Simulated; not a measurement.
# TaF: one candidate structure, part 2 of 2

Aim: relax TaF from this start, caesium chloride type (Pm-3m, No. 221), and see where it ends.

DFT PBE, scalar-relativistic, plane waves, PAW. The steps go on from the part before.

## 4. Changing settings: mp_grid.grid [9, 9, 9], hubbard.sites [{species: Ta, l: d, u_eff: 3.0}], hubbard.double_counting fll, n_extra_bands 8

File input.yaml:

```yaml
crystal:
  lattice:
    - [3.0373546484, 0.0, 0.0]
    - [0.0, 3.0373546484, 0.0]
    - [0.0, 0.0, 3.0373546484]
  atoms:
    - { symbol: Ta, position: [0.0, 0.0, 0.0] }
    - { symbol: F, position: [0.5, 0.5, 0.5] }
basis:
  ecutwfc: 420
kpoints:
  mp_grid: { grid: [9, 9, 9] }
hamiltonian:
  xc: pbe
  hubbard: { sites: [{ species: Ta, l: d, u_eff: 3.0 }], double_counting: fll }
scf:
  occupations: { method: gaussian, width: 0.1 }
  n_extra_bands: 8
output:
  forces: true
  eigenvalues: true
  stress: true
relax:
  adjacent_minimum: "off"
  f_tol: 0.01
  max_steps: 80
  cell: { stress_tol: 0.05 }
```

On the command line:

```sh
dft run input.yaml --threads 1 --pin off --max-ram 2560MiB --backend cpu --events-out ev --progress --plain --runs-dir out
```

The log of the run:

```text
Warning: RAYON_NUM_THREADS=1 ignored (pool sized by the plan → 1); use --threads N
The last accepted step is kept in <dir> (removed where the run ends without a failure and the disk answers)
Ta: projections on atomic orbitals take those of the free atom [Kr 4d10 4f14] 5s2 5p6 5d3 6s2, of charge +0.00 (hamiltonian.pseudopotentials.projection_atoms); the dataset's partial waves leave at most 6.0e-5 of an orbital's norm unspanned inside its sphere
F: projections on atomic orbitals take those of the free atom [He] 2s2 2p5, of charge +0.00 (hamiltonian.pseudopotentials.projection_atoms); the dataset's partial waves leave at most 1.6e-8 of an orbital's norm unspanned inside its sphere
scf.n_extra_bands = 8 over 10 filled bands (N_el = 20.0): the run solves 18 bands
Engine: dft, aarch64-unknown-linux-gnu
Pseudopotentials: kind: paw
Pseudopotential: Ta, paw, valence charge 13, recommended cutoff 420 eV (normal), Ta.paw
Pseudopotential: F, paw, valence charge 7, recommended cutoff 420 eV (normal), F.paw
Functional definition: PBE
  parameter kappa = 0.804
  parameter beta = 0.06672455060314922
  exchange = pbe_x(kappa = kappa, mu = beta*pi^2/3)
  correlation = pbe_c(beta = beta)
Crystal: 2 atoms, lattice volume = 28.021 Å³
Basis set: ecut = 420 eV, 515 PW (Γ), exchange–correlation on 48×48×48 points (8 copies of the dense FFT grid, shifted against one another)
Bands: 18, of which v1, the nominal top of the filled ones, is band 10 counted from 1 (9 counted from 0)
Symmetry: 48 space group operations
Space group: Pm-3m (ITA 221), of the structure as read, at distance tolerance 3.0e-5 Å
k-points: 35 of 729
Non-local potential: Ta, projectors of the file, l = 0: 3, l = 1: 2, l = 2: 2, l = 3: 1
Non-local potential: F, projectors of the file, l = 0: 2, l = 1: 2, l = 2: 1
PAW form: soft (Blöchl's): semilocal exchange-correlation on the pseudo side does not see the compensation charge
PAW one-centre angular grid: Ta, 590 points (default); XC on 64 Gauss nodes
PAW one-centre angular grid: F, 110 points (default); XC on 64 Gauss nodes
Initial density: superposition of atomic densities (chi_scale 0.1, normalization cell, long waves kept (reshape's long-wave potential 0.00 eV rms))
Initial wavefunctions: pseudopotential atomic-orbital guess
Functional: x = pbe(κ = 0.804, μ = 0.2195149727645171), c = pbe(β = 0.06672455060314922)
SCF iter   1: F=—  HF=-10742.402590 eV  |F-HF|=—  |Δ(HF+E_count)|=         —  Δρ=4.42e-1  dr2=5.80e1  ethr=3.10e-3  ⟨swp⟩=5.3  Hψ=3208  notcnv=0  defer=1
preconditioner: auto → none  [metal: Δε(μ)=0.031 eV  Ē_g=13.103 eV  σ=0.100 eV  W_gap=0.17  n_scr=6 (ndim 8)  ℏωp=24.3 eV  f_vac=0.000  D(μ)=1.29/eV (n_scr^D=6)  sad-step TF]
SCF iter   2: F=—  HF=-10736.273068 eV  |F-HF|=—  |Δ(HF+E_count)|=    6.13e0  Δρ=2.30e-1  dr2=7.18e0  ethr=3.10e-3  ⟨swp⟩=4.6  Hψ=1998  notcnv=0  defer=81
SCF iter   3: F=—  HF=-10734.877157 eV  |F-HF|=—  |Δ(HF+E_count)|=    1.40e0  Δρ=8.15e-2  dr2=1.05e0  ethr=3.10e-3  ⟨swp⟩=2.1  Hψ=1289  notcnv=0  defer=85
SCF iter   4: F=—  HF=-10734.871064 eV  |F-HF|=—  |Δ(HF+E_count)|=   6.09e-3  Δρ=1.84e-2  dr2=4.03e-2  ethr=3.10e-3  ⟨swp⟩=2.1  Hψ=1285  notcnv=0  defer=84
SCF iter   5: F=—  HF=-10734.991186 eV  |F-HF|=—  |Δ(HF+E_count)|=   1.20e-1  Δρ=1.40e-2  dr2=4.53e-2  ethr=2.01e-4  ⟨swp⟩=2.0  Hψ=1241  notcnv=0  defer=84
SCF iter   6: F=—  HF=-10734.982604 eV  |F-HF|=—  |Δ(HF+E_count)|=   8.58e-3  Δρ=4.53e-3  dr2=6.22e-3  ethr=2.01e-4  ⟨swp⟩=2.0  Hψ=711  notcnv=0  defer=84
SCF iter   7: F=—  HF=-10734.981186 eV  |F-HF|=—  |Δ(HF+E_count)|=   1.42e-3  Δρ=1.15e-3  dr2=4.75e-4  ethr=3.11e-5  ⟨swp⟩=1.2  Hψ=565  notcnv=0  defer=84
SCF iter   8: F=—  HF=-10734.981075 eV  |F-HF|=—  |Δ(HF+E_count)|=   1.10e-4  Δρ=3.34e-4  dr2=3.90e-5  ethr=2.37e-6  ⟨swp⟩=1.3  Hψ=607  notcnv=0  defer=84
SCF iter   9: F=—  HF=-10734.981065 eV  |F-HF|=—  |Δ(HF+E_count)|=   1.06e-5  Δρ=5.66e-5  dr2=1.19e-6  ethr=1.95e-7  ⟨swp⟩=1.9  Hψ=663  notcnv=0  defer=84
SCF iter  10: F=-10734.981065 eV  HF=-10734.981065 eV  |F-HF|=3.49e-10  |Δ(HF+E_count)|=   2.83e-7  Δρ=2.31e-6  dr2=8.59e-10  ethr=5.00e-10  ⟨swp⟩=9.2  Hψ=3387  notcnv=0
SCF 1 converged in 10 iterations: F = -10734.981065 eV  dr2 = 8.59e-10
relax step   1: F+E_penalty+E_count = -10734.98106454 eV  Δ(F+E_penalty+E_count) = +0.000e0 eV  max|allowed force component| = 6.377e-29 eV/Å  Δτ_max = 0.0000 Å  P = +6.980 GPa  Ω = 28.021 Å³  (10 SCF iters, dr2 threshold 1.00e-7 eV, accepted)
Crystal: 2 atoms, lattice volume = 31.301 Å³
Basis set: ecut = 420 eV, 619 PW (Γ), exchange–correlation on 48×48×48 points (8 copies of the dense FFT grid, shifted against one another)
Initial density: handed on by an earlier stage of this run
Initial wavefunctions: those handed on with the density
iter 1 solved again at ethr=1.59e-3 eV; its pass at ethr=3.10e-3 eV (dr2=3.18e-1 eV) is discarded
SCF iter   1: F=—  HF=-10735.043137 eV  |F-HF|=—  |Δ(HF+E_count)|=         —  Δρ=2.66e-2  dr2=3.17e-1  ethr=1.59e-3  ⟨swp⟩=1.2  Hψ=3792  notcnv=0
preconditioner: auto → none  [insulator: Δε(μ)=0.231 eV  Ē_g=11.833 eV  σ=0.100 eV  W_gap=0.66  n_scr=6 (ndim 8)  ℏωp=21.0 eV  f_vac=0.000  D(μ)=1.37/eV (n_scr^D=6)  ε∞_Penn≈4.1]
SCF iter   2: F=—  HF=-10735.011356 eV  |F-HF|=—  |Δ(HF+E_count)|=   3.18e-2  Δρ=3.60e-2  dr2=2.58e-1  ethr=1.59e-3  ⟨swp⟩=2.5  Hψ=1155  notcnv=0
SCF iter   3: F=—  HF=-10734.955006 eV  |F-HF|=—  |Δ(HF+E_count)|=   5.64e-2  Δρ=4.68e-3  dr2=6.89e-3  ethr=1.29e-3  ⟨swp⟩=2.1  Hψ=1086  notcnv=0  defer=68
SCF iter   4: F=—  HF=-10734.953146 eV  |F-HF|=—  |Δ(HF+E_count)|=   1.86e-3  Δρ=1.15e-3  dr2=2.20e-4  ethr=3.45e-5  ⟨swp⟩=2.2  Hψ=709  notcnv=0  defer=73
SCF iter   5: F=—  HF=-10734.953152 eV  |F-HF|=—  |Δ(HF+E_count)|=   6.70e-6  Δρ=1.74e-4  dr2=2.75e-6  ethr=1.10e-6  ⟨swp⟩=2.2  Hψ=741  notcnv=0  defer=73
SCF iter   6: F=—  HF=-10734.953161 eV  |F-HF|=—  |Δ(HF+E_count)|=   9.07e-6  Δρ=2.30e-5  dr2=1.85e-7  ethr=1.00e-9  ⟨swp⟩=8.3  Hψ=3061  notcnv=0
SCF iter   7: F=-10734.953161 eV  HF=-10734.953162 eV  |F-HF|=1.87e-8  |Δ(HF+E_count)|=   1.86e-8  Δρ=8.01e-6  dr2=2.30e-8  ethr=9.26e-10  ⟨swp⟩=2.9  Hψ=1865  notcnv=0
SCF 2 converged in 7 iterations: F = -10734.953161 eV  dr2 = 2.30e-8
relax step   2: F+E_penalty+E_count = -10734.95316150 eV  Δ(F+E_penalty+E_count) = +2.790e-2 eV  max|allowed force component| = 6.311e-30 eV/Å  Δτ_max = 0.0000 Å  P = -7.501 GPa  Ω = 31.301 Å³  energy of the carried Pulay correction = -8.783e-3 eV  (7 SCF iters, dr2 threshold 2.00e-7 eV, rejected (line search))
Crystal: 2 atoms, lattice volume = 29.512 Å³
Basis set: ecut = 420 eV, 587 PW (Γ), exchange–correlation on 48×48×48 points (8 copies of the dense FFT grid, shifted against one another)
iter 1 solved again at ethr=4.28e-4 eV; its pass at ethr=3.10e-3 eV (dr2=8.56e-2 eV) is discarded
SCF iter   1: F=—  HF=-10735.027678 eV  |F-HF|=—  |Δ(HF+E_count)|=         —  Δρ=1.46e-2  dr2=8.57e-2  ethr=4.28e-4  ⟨swp⟩=1.2  Hψ=3935  notcnv=0
preconditioner: auto → none  [insulator: Δε(μ)=0.220 eV  Ē_g=11.848 eV  σ=0.100 eV  W_gap=0.54  n_scr=6 (ndim 8)  ℏωp=21.6 eV  f_vac=0.000  D(μ)=1.06/eV (n_scr^D=6)  ε∞_Penn≈4.3]
SCF iter   2: F=—  HF=-10735.021695 eV  |F-HF|=—  |Δ(HF+E_count)|=   5.98e-3  Δρ=1.90e-2  dr2=6.68e-2  ethr=4.28e-4  ⟨swp⟩=2.1  Hψ=1124  notcnv=0
SCF iter   3: F=—  HF=-10735.005408 eV  |F-HF|=—  |Δ(HF+E_count)|=   1.63e-2  Δρ=2.63e-3  dr2=1.18e-3  ethr=3.34e-4  ⟨swp⟩=2.0  Hψ=1052  notcnv=0  defer=46
SCF iter   4: F=—  HF=-10735.005161 eV  |F-HF|=—  |Δ(HF+E_count)|=   2.47e-4  Δρ=3.58e-4  dr2=3.03e-5  ethr=5.90e-6  ⟨swp⟩=2.1  Hψ=737  notcnv=0  defer=46
SCF iter   5: F=—  HF=-10735.005168 eV  |F-HF|=—  |Δ(HF+E_count)|=   6.76e-6  Δρ=8.36e-5  dr2=1.16e-6  ethr=1.52e-7  ⟨swp⟩=2.3  Hψ=698  notcnv=0  defer=46
SCF iter   6: F=—  HF=-10735.005172 eV  |F-HF|=—  |Δ(HF+E_count)|=   4.36e-6  Δρ=2.64e-5  dr2=1.35e-7  ethr=5.78e-9  ⟨swp⟩=2.2  Hψ=729  notcnv=0  defer=46
SCF iter   7: F=—  HF=-10735.005172 eV  |F-HF|=—  |Δ(HF+E_count)|=   2.16e-8  Δρ=2.55e-6  dr2=1.05e-9  ethr=6.73e-10  ⟨swp⟩=2.0  Hψ=663  notcnv=0  defer=46
SCF iter   8: F=-10735.005172 eV  HF=-10735.005172 eV  |F-HF|=0.00e0  |Δ(HF+E_count)|=  2.55e-11  Δρ=1.59e-7  dr2=4.42e-12  ethr=1.00e-12  ⟨swp⟩=8.1  Hψ=3311  notcnv=0
SCF 3 converged in 8 iterations: F = -10735.005172 eV  dr2 = 4.42e-12
relax step   3: F+E_penalty+E_count = -10735.00517185 eV  Δ(F+E_penalty+E_count) = -2.411e-2 eV  max|allowed force component| = 1.578e-30 eV/Å  Δτ_max = 0.0000 Å  P = -0.613 GPa  Ω = 29.512 Å³  energy of the carried Pulay correction = -4.115e-3 eV  (8 SCF iters, accepted)
Crystal: 2 atoms, lattice volume = 29.378 Å³
iter 1 solved again at ethr=2.56e-6 eV; its pass at ethr=3.10e-3 eV (dr2=5.13e-4 eV) is discarded
SCF iter   1: F=—  HF=-10735.005928 eV  |F-HF|=—  |Δ(HF+E_count)|=         —  Δρ=1.12e-3  dr2=5.14e-4  ethr=2.56e-6  ⟨swp⟩=1.1  Hψ=2889  notcnv=0
preconditioner: auto → none  [insulator: Δε(μ)=0.176 eV  Ē_g=12.061 eV  σ=0.100 eV  W_gap=0.50  n_scr=6 (ndim 8)  ℏωp=21.7 eV  f_vac=0.000  D(μ)=1.02/eV (n_scr^D=6)  ε∞_Penn≈4.2]
SCF iter   2: F=—  HF=-10735.005886 eV  |F-HF|=—  |Δ(HF+E_count)|=   4.18e-5  Δρ=1.47e-3  dr2=3.94e-4  ethr=2.56e-6  ⟨swp⟩=2.0  Hψ=838  notcnv=0
SCF iter   3: F=—  HF=-10735.005792 eV  |F-HF|=—  |Δ(HF+E_count)|=   9.38e-5  Δρ=1.99e-4  dr2=8.16e-6  ethr=1.97e-6  ⟨swp⟩=2.2  Hψ=761  notcnv=0
SCF iter   4: F=—  HF=-10735.005790 eV  |F-HF|=—  |Δ(HF+E_count)|=   2.31e-6  Δρ=2.93e-5  dr2=1.22e-7  ethr=1.00e-9  ⟨swp⟩=3.9  Hψ=2905  notcnv=0
SCF iter   5: F=-10735.005790 eV  HF=-10735.005790 eV  |F-HF|=4.15e-9  |Δ(HF+E_count)|=   3.49e-8  Δρ=6.08e-6  dr2=3.12e-9  ethr=6.08e-10  ⟨swp⟩=2.0  Hψ=1925  notcnv=0
SCF 4 converged in 5 iterations: F = -10735.005790 eV  dr2 = 3.12e-9
relax step   4: F+E_penalty+E_count = -10735.00578973 eV  Δ(F+E_penalty+E_count) = -6.179e-4 eV  max|allowed force component| = 3.090e-30 eV/Å  Δτ_max = 0.0000 Å  P = -0.006 GPa  Ω = 29.378 Å³  energy of the carried Pulay correction = -3.756e-3 eV  (5 SCF iters, dr2 threshold 2.00e-7 eV, accepted)
Initial wavefunctions: pseudopotential atomic-orbital guess (no wavefunctions were taken with the density)
iter 1 solved again at ethr=4.93e-7 eV; its pass at ethr=3.10e-3 eV (dr2=9.86e-5 eV) is discarded
SCF iter   1: F=—  HF=-10735.010871 eV  |F-HF|=—  |Δ(HF+E_count)|=         —  Δρ=6.04e-4  dr2=1.24e-5  ethr=4.93e-7  ⟨swp⟩=2.7  Hψ=4445  notcnv=0
preconditioner: auto → none  [metal: Δε(μ)=0.174 eV  Ē_g=12.076 eV  σ=0.100 eV  W_gap=0.50  n_scr=6 (ndim 8)  ℏωp=21.7 eV  f_vac=0.000  D(μ)=1.02/eV (n_scr^D=6)]
SCF iter   2: F=—  HF=-10735.010976 eV  |F-HF|=—  |Δ(HF+E_count)|=   1.05e-4  Δρ=2.85e-4  dr2=7.78e-6  ethr=6.22e-8  ⟨swp⟩=2.0  Hψ=815  notcnv=0
SCF iter   3: F=—  HF=-10735.011001 eV  |F-HF|=—  |Δ(HF+E_count)|=   2.48e-5  Δρ=1.89e-4  dr2=2.70e-6  ethr=3.89e-8  ⟨swp⟩=2.1  Hψ=787  notcnv=0
SCF iter   4: F=—  HF=-10735.011009 eV  |F-HF|=—  |Δ(HF+E_count)|=   7.63e-6  Δρ=1.99e-5  dr2=2.27e-8  ethr=1.35e-8  ⟨swp⟩=2.0  Hψ=810  notcnv=0
SCF iter   5: F=—  HF=-10735.011008 eV  |F-HF|=—  |Δ(HF+E_count)|=   1.73e-7  Δρ=3.70e-6  dr2=1.00e-9  ethr=1.13e-10  ⟨swp⟩=2.1  Hψ=787  notcnv=0
SCF iter   6: F=-10735.011008 eV  HF=-10735.011008 eV  |F-HF|=1.27e-11  |Δ(HF+E_count)|=   4.51e-9  Δρ=3.16e-7  dr2=1.43e-11  ethr=1.00e-12  ⟨swp⟩=4.4  Hψ=2622  notcnv=0
SCF 5 converged in 6 iterations: F = -10735.011008 eV  dr2 = 1.43e-11
relax step   5: F+E_penalty+E_count = -10735.01100837 eV  Δ(F+E_penalty+E_count) = -5.219e-3 eV  max|allowed force component| = 3.813e-30 eV/Å  Δτ_max = 0.0000 Å  P = +0.353 GPa  Ω = 29.378 Å³  stress off target by 3.53e-1 GPa  SCF on the basis re-selected at this cell (its energy is not comparable with the rows above)  (6 SCF iters)
basis re-selected at this cell: Δ(F+E_penalty+E_count) = -5.219e-3 eV, ΔP = +0.358 GPa vs the last step (what re-selecting the basis moved, of the pressure what is left beyond the Pulay correction that the steps carried, after the strain that the cell walked since its last selection, with what the two solves' SCF thresholds leave and, on support functions, any second-order correction that the steps lacked; it is no measure of the basis error at this ecutwfc). This SCF's stress stands 3.53e-1 GPa from its target on what of the cell is left free (relax.cell.stress_tol is 5.00e-2 GPa) and its largest allowed force component is 3.81e-30 eV/Å (relax.f_tol is 1.00e-2 eV/Å): not within both, so this SCF does not close the relaxation
Crystal: 2 atoms, lattice volume = 29.455 Å³
iter 1 solved again at ethr=8.40e-7 eV; its pass at ethr=3.10e-3 eV (dr2=1.68e-4 eV) is discarded
SCF iter   1: F=—  HF=-10735.010926 eV  |F-HF|=—  |Δ(HF+E_count)|=         —  Δρ=6.54e-4  dr2=1.74e-4  ethr=8.40e-7  ⟨swp⟩=1.0  Hψ=2883  notcnv=0
preconditioner: auto → none  [insulator: Δε(μ)=0.177 eV  Ē_g=12.058 eV  σ=0.100 eV  W_gap=0.50  n_scr=6 (ndim 8)  ℏωp=21.6 eV  f_vac=0.000  D(μ)=1.03/eV (n_scr^D=6)  ε∞_Penn≈4.2]
SCF iter   2: F=—  HF=-10735.010912 eV  |F-HF|=—  |Δ(HF+E_count)|=   1.44e-5  Δρ=8.54e-4  dr2=1.34e-4  ethr=8.40e-7  ⟨swp⟩=2.0  Hψ=841  notcnv=0
SCF iter   3: F=—  HF=-10735.010880 eV  |F-HF|=—  |Δ(HF+E_count)|=   3.17e-5  Δρ=1.14e-4  dr2=2.78e-6  ethr=6.72e-7  ⟨swp⟩=2.3  Hψ=763  notcnv=0
SCF iter   4: F=-10735.010879 eV  HF=-10735.010879 eV  |F-HF|=9.70e-9  |Δ(HF+E_count)|=   8.18e-7  Δρ=1.68e-5  dr2=3.96e-8  ethr=1.00e-9  ⟨swp⟩=3.2  Hψ=2280  notcnv=0
SCF 6 converged in 4 iterations: F = -10735.010879 eV  dr2 = 3.96e-8
relax step   6: F+E_penalty+E_count = -10735.01087942 eV  Δ(F+E_penalty+E_count) = +1.290e-4 eV  max|allowed force component| = 7.231e-31 eV/Å  Δτ_max = 0.0000 Å  P = +0.017 GPa  Ω = 29.455 Å³  energy of the carried Pulay correction = -2.178e-4 eV  (4 SCF iters, dr2 threshold 2.00e-7 eV, accepted)
iter 1 solved again at ethr=2.94e-7 eV; its pass at ethr=3.10e-3 eV (dr2=5.88e-5 eV) is discarded
SCF iter   1: F=—  HF=-10735.011138 eV  |F-HF|=—  |Δ(HF+E_count)|=         —  Δρ=2.59e-5  dr2=5.05e-8  ethr=2.94e-7  ⟨swp⟩=2.8  Hψ=4463  notcnv=0
eigensolver tolerance schedule: the retry pair's looser diagonalisation over-reported the residual by 1163.99 of it (diagonalisation noise at 0.12 of the residual, at the tolerance the schedule requests for it); recorded, not acted on — ethr = c·dr2/N_el stays at c = 1.0e-1
preconditioner: auto → none  [insulator: Δε(μ)=0.179 eV  Ē_g=12.049 eV  σ=0.100 eV  W_gap=0.51  n_scr=6 (ndim 8)  ℏωp=21.6 eV  f_vac=0.000  D(μ)=1.03/eV (n_scr^D=6)  ε∞_Penn≈4.2]
SCF iter   2: F=—  HF=-10735.011138 eV  |F-HF|=—  |Δ(HF+E_count)|=   1.98e-7  Δρ=1.39e-5  dr2=2.20e-8  ethr=2.52e-10  ⟨swp⟩=2.1  Hψ=937  notcnv=0
SCF iter   3: F=—  HF=-10735.011138 eV  |F-HF|=—  |Δ(HF+E_count)|=   1.03e-8  Δρ=9.85e-6  dr2=1.78e-8  ethr=1.10e-10  ⟨swp⟩=2.0  Hψ=820  notcnv=0
SCF iter   4: F=—  HF=-10735.011138 eV  |F-HF|=—  |Δ(HF+E_count)|=   2.99e-9  Δρ=5.01e-7  dr2=2.42e-11  ethr=8.92e-11  ⟨swp⟩=2.2  Hψ=785  notcnv=0
SCF iter   5: F=-10735.011138 eV  HF=-10735.011138 eV  |F-HF|=3.64e-12  |Δ(HF+E_count)|=  3.64e-11  Δρ=1.42e-7  dr2=3.39e-12  ethr=1.00e-12  ⟨swp⟩=5.3  Hψ=2024  notcnv=0
SCF 7 converged in 5 iterations: F = -10735.011138 eV  dr2 = 3.39e-12
relax step   7: F+E_penalty+E_count = -10735.01113848 eV  Δ(F+E_penalty+E_count) = -2.591e-4 eV  max|allowed force component| = 1.561e-30 eV/Å  Δτ_max = 0.0000 Å  P = +0.024 GPa  Ω = 29.455 Å³  stress off target by 2.42e-2 GPa  SCF on the basis re-selected at this cell (its energy is not comparable with the rows above)  (5 SCF iters)
basis re-selected at this cell: Δ(F+E_penalty+E_count) = -2.591e-4 eV, ΔP = +0.007 GPa vs the last step (what re-selecting the basis moved, of the pressure what is left beyond the Pulay correction that the steps carried, after the strain that the cell walked since its last selection, with what the two solves' SCF thresholds leave and, on support functions, any second-order correction that the steps lacked; it is no measure of the basis error at this ecutwfc). This SCF's stress stands 2.42e-2 GPa from its target on what of the cell is left free (relax.cell.stress_tol is 5.00e-2 GPa) and its largest allowed force component is 1.56e-30 eV/Å (relax.f_tol is 1.00e-2 eV/Å): within both
SCF converged after 5 iterations
Free energy (F): -10735.011138 eV
Harris-Foulkes:  -10735.011138 eV  (|F-HF|=3.64e-12)
Internal energy: -10735.005984 eV  (E = F + TS)
E sigma→0 (E₀):  -10735.008561 eV
Entropy (-TS):   -0.005155 eV (-2.577 meV/atom)
Fermi energy:    14.561565 eV
--- Per-component energies (eV) ---
  E_band       = -163.791092
  E_kinetic    = 568.726254
  E_local      = -1099.778047  (includes V_loc(G=0)·N_el)
  E_nonlocal   = 86.976368
  E_hartree    = 380.246743
  E_xc         = -295.989690
  E_vxc        = -303.327405  (∫ρ·V_xc dr)
  E_hubbard    = 2.411386  (on-site DFT+U / exact-exchange correction)
  E_vhub       = -0.492365  (the Hubbard potential's part of the band-sum identity)
  E_paw        = -8595.354760  (= ΣΔE_a)
  E_vpaw       = -176.391587  (= ΣTr[D̂ρ^β])
  E_aug_tail   = 0.002209  (compensation charges beyond the density's cutoff)
  E_ewald      = -1782.246448
  E_smearing   = -0.005155  (= −TS)
  E_closure    = 0.000000  (closes the sum)
  Σ components = -10735.011138   (vs F -10735.011138, Δ=0.00e0)
--- Forces (eV/Å), atoms counted from 1 ---
  atom   1  Ta     0.00000000    -0.00000000     0.00000000
  atom   2  F     -0.00000000    -0.00000000     0.00000000
  max |Σ_I F_I| component: 3.19e-30 eV/Å
--- Stress (GPa, compression-positive) ---
        0.024190       0.000000      -0.000000
        0.000000       0.024190      -0.000000
       -0.000000      -0.000000       0.024190
  P = ⅓ Tr σ = 0.0242 GPa (0.242 kbar)
--- Band table (eV; the first three rows and the last of 35) ---
  k-point 0: bands = ["-54.7616", "-21.0209", "-21.0209", "-21.0209", "-11.0308", "7.9606", "7.9606", "7.9606", "9.8543", "10.9708", "10.9708", "18.1426", "18.1426", "18.1426", "27.8734", "27.8734", "27.8734", "29.7892"]
  k-point 1: bands = ["-54.7596", "-21.0701", "-21.0169", "-21.0169", "-11.0003", "7.3988", "7.9479", "7.9479", "10.4909", "11.0436", "11.3778", "17.9902", "17.9902", "18.1737", "26.7213", "27.9684", "27.9684", "28.5248"]
  k-point 2: bands = ["-54.7559", "-21.1917", "-21.0068", "-21.0068", "-10.9234", "6.5011", "7.9123", "7.9123", "11.2367", "11.7598", "12.3831", "17.6443", "17.6443", "18.2536", "24.7238", "26.6515", "28.0261", "28.0261"]
  k-point 34: bands = ["-54.7093", "-21.3050", "-21.3045", "-21.3045", "-10.6123", "6.5316", "6.5316", "6.5718", "15.7768", "15.9746", "15.9746", "17.4690", "17.4690", "19.3105", "21.0416", "21.0416", "26.1017", "31.3561"]
Occupation matrices written to <dir>
--- Relaxed structure (5 steps of the walk, 4 accepted, 2 SCFs on fresh bases) ---
  F+E_penalty+E_count = -10735.01113848 eV   max|allowed force component| = 1.561e-30 eV/Å   (the final SCF, on the basis selected at the relaxed cell)
  cell:  # Å, volume = 29.4555 Å³
    - [3.0883178431854157, -1.9259299443872356e-34, 1.6049416203226966e-34]
    - [-3.2098832406453932e-34, 3.0883178431854157, 6.419766481290786e-35]
    - [3.2098832406453924e-35, -6.419766481290786e-35, 3.0883178431854157]
  atoms:
    - { symbol: Ta, position: [-1.5378496823027508e-46, 1.3215895707289264e-47, 1.441734077158829e-47] }
    - { symbol: F, position: [0.5, 0.5, 0.5] }
```

Run time: 11 s. Hardware: 1 thread of Arm Neoverse V2, shared host; peak memory 0.29 GiB.

```
    run     ending                                        energy change  pressure (GPa)  gap (eV)  force (eV/Å)  cycles  time
 step 3  converged                                                    0             0.0      0.00          0.00       -  19 s
variant  converged  +1.40 eV/atom (U changed: no physical gain or loss)             0.0      0.00          0.00       -  11 s
```

Changing the k-point mesh, Hubbard U and band count moves the energy by +1.40 eV/atom, and the final volume goes from 28.09 to 29.46 Å³. The U term adds an energy of its own, so the shift says nothing about which run is better. Cost: 11 s against 19 s.

## 5. What came out

What follows sums up all 2 parts.

Formation energies count from the elements, computed with the same settings in runs not shown here.

Rows marked E are candidates relaxed earlier by the same steps.

```
candidate                                   start  space group at the end  atoms  volume (Å³/atom)  energy above the lowest (meV/atom)  gap on the mesh (eV)  formation energy (eV/atom)
       E2  tungsten carbide type (P-6m2, No. 187)                   P-6m2      2             14.00                                 0.0                  0.00                      -0.503
        A  caesium chloride type (Pm-3m, No. 221)                   Pm-3m      2             14.05                               517.5                  0.00                      +0.015
       E1             CoSn type (P6/mmm, No. 191)                  P6/mmm      6             17.50                               533.7                  0.00                      +0.031
```

In words: E2 (P-6m2) is lowest, 518 meV/atom under A. Other structures, not tried here, may lie lower. With -0.50 eV/atom the lowest lies under the elements, which doesn't yet make it stable against other compounds of them. The runs treat Ta without spin-orbit coupling.
